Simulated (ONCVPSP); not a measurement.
# Silicon: generating and testing an ONCV potential

Do these settings give a usable potential? It is generated, then checked for transferability, scattering, ghosts and hardness.

The numbers are computed with ONCVPSP 4.0.1.1 (patched build) (PBE, scalar-relativistic, spin-unpolarised reference atom).

### 1 The atom and the settings

Typed settings, in words:

- element: silicon (Si, Z = 14)
- type: optimised norm-conserving Vanderbilt (ONCV)
- frozen core: [Ne]
- valence charge: 4
- reference configuration: 3s2 3p2
- partial waves: 3s: rc 1.45 bohr, ncon 5, nbas 9, qcut 4.5 1/bohr, 2 projectors, debl 3.1 Ha; 3p: rc 1.45 bohr, ncon 4, nbas 7, qcut 5.1 1/bohr, local; d scattering state at 0.16 Ha: rc 1.45 bohr, ncon 3, nbas 7, qcut 7.1 1/bohr, 3 projectors, debl 1.5 Ha
- local potential: the p channel
- core correction: not asked for

An earlier all-electron run gives the scale for the radii.

All-electron outer shells of the reference configuration (PBE, scalar-relativistic, ld1.x):

```
shell  level (eV)  outermost node (bohr)  outermost maximum (bohr)
   2s     -139.50                   0.15                      0.45
   2p      -95.56                      –                      0.39
   3s      -10.81                   0.72                      1.80
   3p       -4.08                   0.72                      2.17
```

### 2 Generating the potential

File Si.dat:

```
# ATOM AND REFERENCE CONFIGURATION
# atsym  z   nc   nv     iexc    psfile
  Si 14.00    3    2        4      upf
#
#   n    l    f
    1    0    2.00
    2    0    2.00
    2    1    6.00
    3    0    2.00
    3    1    2.00
#
# PSEUDOPOTENTIAL AND OPTIMIZATION
# lmax
    2
#
#   l,   rc,      ep,       ncon, nbas, qcut
    0    1.45    0.00    5    9    4.50
    1    1.45    0.00    4    7    5.10
    2    1.45    0.16    3    7    7.10
#
# LOCAL POTENTIAL
# lloc, lpopt,  rc(5),   dvloc0
    1    5    1.45    0.00
#
# VANDERBILT-KLEINMAN-BYLANDER PROJECTORs
# l, nproj, debl
    0    2    3.10
    1    0    3.40
    2    3    1.50
#
# MODEL CORE CHARGE
# icmod, fcfact, rcfact
    0    0.00    0.00
#
# LOG DERIVATIVE ANALYSIS
# epsh1, epsh2, depsh
   -2.00    5.00    0.02
#
# OUTPUT GRID
# rlmax, drl
    6.00    0.01
#
# TEST CONFIGURATIONS
# ncnf
    4
# nvcnf
#   n    l    f
    2
    3    0    2.00
    3    1    1.00
#
    2
    3    0    2.00
    3    1    0.00
#
    2
    3    0    1.00
    3    1    0.00
#
    2
    3    0    0.00
    3    1    4.00
#
```

The run is started by

```sh
$ oncvpsp.x < Si.dat > Si.out
```

What the program wrote to Si.out (without the consistency checks and plot data):

```text
ONCVPSP  (Optimized Norm-Conservinng Vanderbilt PSeudopotential)
scalar-relativistic version 4.0.1.1, modified

#   n    l    f        energy (Ha)
    1    0    2.00    -6.5631993E+01
    2    0    2.00    -5.1265474E+00
    2    1    6.00    -3.5117357E+00
    3    0    2.00    -3.9736459E-01
    3    1    2.00    -1.4998149E-01

Reference configufation results
  iterations    26
  all-electron total energy (Ha)   -2.89836820D+02

Begin loop to  construct optimized pseudo wave functions
and semi-local pseudopoentials for all angular momenta

   Wellstate for l =  0  n =  5
     eigenvalue =   2.7026
     asymptotic potential =   3.2026
     half-point radius =  3.2934

Calculating optimized projector #   1

 for l=   0

    Fraction of norm inside rc  0.188123
    Optimizing pswf for qcut=   4.50 a_B^-1,  ecut=  10.14 Ha
    Residual kinetic energy error=  2.20D-03 Ha

    Energy error per electron        Cutoff
         Ha          eV             Ha
         0.01000     0.27211        4.84
         0.00100     0.02721       45.91
         0.00010     0.00272      100.95
         0.00001     0.00027      114.93

Calculating optimized projector #   2

 for l=   0

    Fraction of norm inside rc  0.102046
    Optimizing pswf for qcut=   4.50 a_B^-1,  ecut=  10.14 Ha
    Residual kinetic energy error=  3.19D-02 Ha

    Energy error per electron        Cutoff
         Ha          eV             Ha
         0.01000     0.27211       13.81
         0.00100     0.02721       39.14
         0.00010     0.00272      129.06
         0.00001     0.00027      147.01

Calculating optimized projector #   1

 for l=   1

    Fraction of norm inside rc  0.097288
    Optimizing pswf for qcut=   5.11 a_B^-1,  ecut=  13.05 Ha
    Residual kinetic energy error=  1.62D-03 Ha

    Energy error per electron        Cutoff
         Ha          eV             Ha
         0.01000     0.27211        2.25
         0.00100     0.02721       20.31
         0.00010     0.00272       65.04
         0.00001     0.00027       77.85

   Wellstate for l =  2  n =  3
     eigenvalue =   0.1600
     asymptotic potential =   0.6600
     half-point radius =  7.4101

   Wellstate for l =  2  n =  4
     eigenvalue =   1.6600
     asymptotic potential =   2.1600
     half-point radius =  3.2253

   Wellstate for l =  2  n =  5
     eigenvalue =   3.1600
     asymptotic potential =   3.6600
     half-point radius =  3.3260

Calculating optimized projector #   1

 for l=   2

    Fraction of norm inside rc  0.034123
    Optimizing pswf for qcut=   7.10 a_B^-1,  ecut=  25.22 Ha
    Residual kinetic energy error=  1.15D-05 Ha

    Energy error per electron        Cutoff
         Ha          eV             Ha
         0.01000     0.27211        6.08
         0.00100     0.02721       13.86
         0.00010     0.00272       20.08
         0.00001     0.00027       26.53

Calculating optimized projector #   2

 for l=   2

    Fraction of norm inside rc  0.223709
    Optimizing pswf for qcut=   7.10 a_B^-1,  ecut=  25.22 Ha
    Residual kinetic energy error=  4.25D-04 Ha

    Energy error per electron        Cutoff
         Ha          eV             Ha
         0.01000     0.27211       16.92
         0.00100     0.02721       23.14
         0.00010     0.00272       34.21
         0.00001     0.00027       70.79

Calculating optimized projector #   3

 for l=   2

    Fraction of norm inside rc  0.144903
    Optimizing pswf for qcut=   7.10 a_B^-1,  ecut=  25.22 Ha
    Residual kinetic energy error=  1.61D-03 Ha

    Energy error per electron        Cutoff
         Ha          eV             Ha
         0.01000     0.27211       20.03
         0.00100     0.02721       26.45
         0.00010     0.00272       44.64
         0.00001     0.00027      128.60

Construct Vanderbilt / Kleinmman-Bylander projectors

B matrix Hermiticity error, ll=   0
   1   2   -1.3664E-04

  Orthonormal projector coefficients -1.1514E+01  5.0099E+00

B matrix Hermiticity error, ll=   2
   1   2    1.9601E-05
   1   3   -3.8308E-05
   2   3    6.7749E-05

  Orthonormal projector coefficients -9.3954E+00 -3.7448E+00 -1.9845E+00

Pseudoatom total energy   -3.741701

Diagnostic tests using Vanderbilt-Kleinman-Bylander pseudopotentials
  1 or more projectors used as specified by nproj input data

   l    rcore       rmatch      e in        delta e   norm test  slope test

   0   1.4509745   1.4950292  -0.3973646  -0.0000039   0.9997181   0.9997397
run_diag: lschvkbbe ERROR   2   1   0  60  2.70263542E+00  2.38237187E+00
   0   1.4509745   1.4950292   2.7026354  -0.3202635   0.1286935   0.1864532

   1   1.4509745   1.4950292  -0.1499815   0.0000032   1.0000130   1.0000124

   2   1.4509745   1.4950292   0.1600000  -0.0001082   1.0000394   1.0000394
   2   1.4509745   1.4950292   1.6600000  -0.0000329   1.0000728   1.0000728
   2   1.4509745   1.4950292   3.1600000   0.0000143   1.0001711   1.0001711

 Testing for bound ghosts
   n   l    E NL Schr. Eq   E Basis Diag.   E Cutoff

   1   0       -0.397369       -0.370421    164.35

 Testing for highly-localized positive-energy ghosts
       l    <radius>/rc     E Basis Diag.   E Cutoff

       0        0.307911       -0.213243    164.35  WARNING - GHOST(+)

Test configuration 0

   n   l     f        eae           eps        diff
   1   0  2.0000  -65.63199305
   2   0  2.0000   -5.12654738
   2   1  6.0000   -3.51173570
   3   0  2.0000   -0.39736459   -0.39736852   -3.93D-06
   3   1  2.0000   -0.14998149   -0.14997832    3.17D-06

    Total energies and differences
      AE_ref= -2.89836820D+02  AE_tst= -2.89836820D+02  dif=  0.00D+00
      PS_ref= -3.74170060D+00  PS_tst= -3.74170060D+00  dif=  3.55D-15
      PSP excitation error= -3.55D-15

Test configuration 1

psatom: WARNING lschvkbb convergence error n,l,iter=   1   0  16
ea(ii),et,emin,emax -4.391468E-01 -4.813949E-01 -4.813949E-01 -4.813949E-01
run_config: WARNING for fully non-local PS atom, stg. 1
 WARNING no output for configuration 2

Test configuration 2

psatom: WARNING lschvkbb convergence error n,l,iter=   1   0  12
ea(ii),et,emin,emax -4.920215E-01 -5.412237E-01 -5.412237E-01 -5.412237E-01
run_config: WARNING for fully non-local PS atom, stg. 1
 WARNING no output for configuration 3

Test configuration 3

psatom: WARNING lschvkbb convergence error n,l,iter=   1   0  10
ea(ii),et,emin,emax -5.085890E-01 -5.594479E-01 -5.594479E-01 -5.594479E-01
run_config: WARNING for fully non-local PS atom, stg. 1
 WARNING no output for configuration 4

Test configuration 4

psatom: WARNING lschvkbb convergence error n,l,iter=   1   0  14
ea(ii),et,emin,emax -4.099708E-01 -4.509678E-01 -4.509678E-01 -4.509678E-01
run_config: WARNING for fully non-local PS atom, stg. 1
 WARNING no output for configuration 5
```

Run time: 3.7 s. Hardware: 1 thread of Intel Xeon Platinum 8259CL at 2.50GHz, shared host.

Partial waves on a coarse radial grid (AE all-electron, PS pseudo):

| r (bohr) | 3s AE | 3s PS |
| --- | --- | --- |
| 0.072 | 0.1685 | 0.0115 |
| 0.145 | 0.0104 | 0.0260 |
| 0.217 | -0.1690 | 0.0439 |
| 0.290 | -0.2891 | 0.0648 |
| 0.362 | -0.3364 | 0.0870 |
| 0.435 | -0.3246 | 0.1115 |
| 0.507 | -0.2710 | 0.1395 |
| 0.580 | -0.1895 | 0.1741 |
| 0.652 | -0.0945 | 0.2143 |
| 0.725 | 0.0079 | 0.2585 |
| 0.798 | 0.1101 | 0.3027 |
| 0.870 | 0.2065 | 0.3441 |
| 0.942 | 0.2961 | 0.3845 |
| 1.015 | 0.3784 | 0.4271 |
| 1.088 | 0.4513 | 0.4734 |
| 1.160 | 0.5140 | 0.5218 |
| 1.232 | 0.5678 | 0.5698 |
| 1.305 | 0.6138 | 0.6142 |
| 1.378 | 0.6516 | 0.6518 |
| 1.450 | 0.6815 | 0.6817 |
| 1.522 | 0.7044 | 0.7046 |
| 1.595 | 0.7211 | 0.7213 |
| 1.668 | 0.7319 | 0.7321 |
| 1.740 | 0.7373 | 0.7375 |
| 1.812 | 0.7381 | 0.7383 |
| 1.885 | 0.7347 | 0.7349 |

### 3 Transferability, from the output's test configurations

4 tests gave no usable energy difference (3s2 3p1; 3s2 3p0; 3s1 3p0; 3s0 3p4).

### 4 Scattering by logarithmic derivatives

Taken from the files of the generation run. The phase is arctan(r·R′/R) of the radial function R, unwrapped, with energies in Ha. A pole is an energy at which the radial function vanishes at the test radius. The pseudo phase is shifted by a multiple of π to meet the all-electron one at the reference energy. Levels narrower than the energy grid can be missing from the poles. The last column is the largest difference on the grid between −0.5 and +0.5 Ha.

```tsv
channel	radius (bohr)	reference (Ha)	poles AE	poles PS	window around the reference with phases within 0.05 rad (Ha)	largest difference near zero (rad)
s	1.47	-0.40	3.98	-0.21, 4.01	below -0.2	3.134
p	1.47	-0.15	4.24	3.16	-2.0 to 1.1	0.018
d	1.47	0.16	3.61	3.61	the whole range	0.000
```

Phases (rad) along the scan:

| E (Ha) | s AE | s PS | d AE | d PS |
| --- | --- | --- | --- | --- |
| -1.98 | 0.922 | 0.897 | 1.119 | 1.119 |
| -1.62 | 0.787 | 0.764 | 1.067 | 1.067 |
| -1.26 | 0.586 | 0.567 | 0.997 | 0.997 |
| -0.90 | 0.289 | 0.278 | 0.900 | 0.900 |
| -0.54 | -0.102 | -0.104 | 0.757 | 0.757 |
| -0.18 | -0.500 | -3.616 | 0.537 | 0.537 |
| 0.18 | -0.808 | -3.941 | 0.200 | 0.200 |
| 0.54 | -1.018 | -4.153 | -0.242 | -0.242 |
| 0.90 | -1.160 | -4.297 | -0.660 | -0.660 |
| 1.26 | -1.259 | -4.399 | -0.957 | -0.957 |
| 1.62 | -1.333 | -4.473 | -1.149 | -1.149 |
| 1.98 | -1.389 | -4.530 | -1.279 | -1.279 |
| 2.34 | -1.434 | -4.575 | -1.371 | -1.371 |
| 2.70 | -1.471 | -4.613 | -1.441 | -1.441 |
| 3.06 | -1.503 | -4.645 | -1.498 | -1.498 |
| 3.42 | -1.532 | -4.673 | -1.547 | -1.547 |
| 3.78 | -1.557 | -4.697 | -1.592 | -1.592 |
| 4.14 | -1.581 | -4.721 | -1.635 | -1.635 |
| 4.50 | -1.604 | -4.742 | -1.680 | -1.680 |
| 4.86 | -1.627 | -4.764 | -1.730 | -1.730 |

### 5 Convergence and ghost test

From the same output: the cutoffs (Ha) at which the residual kinetic energy of the hardest occupied pseudo-wave falls to 1 and 0.1 mHa per electron are 46 Ha and 101 Ha.

The program's own ghost test: no bound ghost flagged; GHOST(+) flagged for s at -5.8 eV.

Cutoff (Ha) at which the first wave of each channel reaches a given error (Ha per electron):

| error | s | p | d |
| --- | --- | --- | --- |
| 1.0e-02 | 4.8 | 2.2 | 6.1 |
| 3.2e-03 | 7.0 | 3.1 | 10.0 |
| 1.0e-03 | 45.9 | 20.3 | 13.9 |
| 3.2e-04 | 89.5 | 56.1 | 17.2 |
| 1.0e-04 | 101.0 | 65.0 | 20.1 |
| 3.2e-05 | 108.9 | 71.0 | 22.7 |
| 1.0e-05 | 114.9 | 77.8 | 26.5 |

### 6 Results

| quantity | value |
| --- | --- |
| cutoffs for 1 and 0.1 mHa per electron, occupied waves | 46 Ha and 101 Ha |
| bound ghosts | none below the valence levels; a pole at negative energy in s is suspect |
| GHOST(+) flags | s at -6 eV |
| configuration tests | no usable energy difference |
| largest phase difference near zero energy, channels read | 3.134 rad |

In words: Of the tests 4 gave no usable energy difference, which is a warning in itself. By its cutoff, 46 Ha for the looser tolerance, it is hard. At the looser tolerance the 3s wave is the slowest; 3p needs 20 Ha. The ghost test, which looks below the valence levels, finds nothing, but the pseudo curve has an extra pole at negative energy (s at -0.21 Ha): a spurious bound state among the atom's levels is likely, and the file can't be cleared. Near zero energy the largest phase difference among the channels read is 3.13 rad, in the s channel. A step near π is an extra or missing state, not a misfit of shape. The pseudo curves have a pole with no partner nearby in the atom's: s at -0.21 Ha. The program also flags highly localised states, GHOST(+) (s).
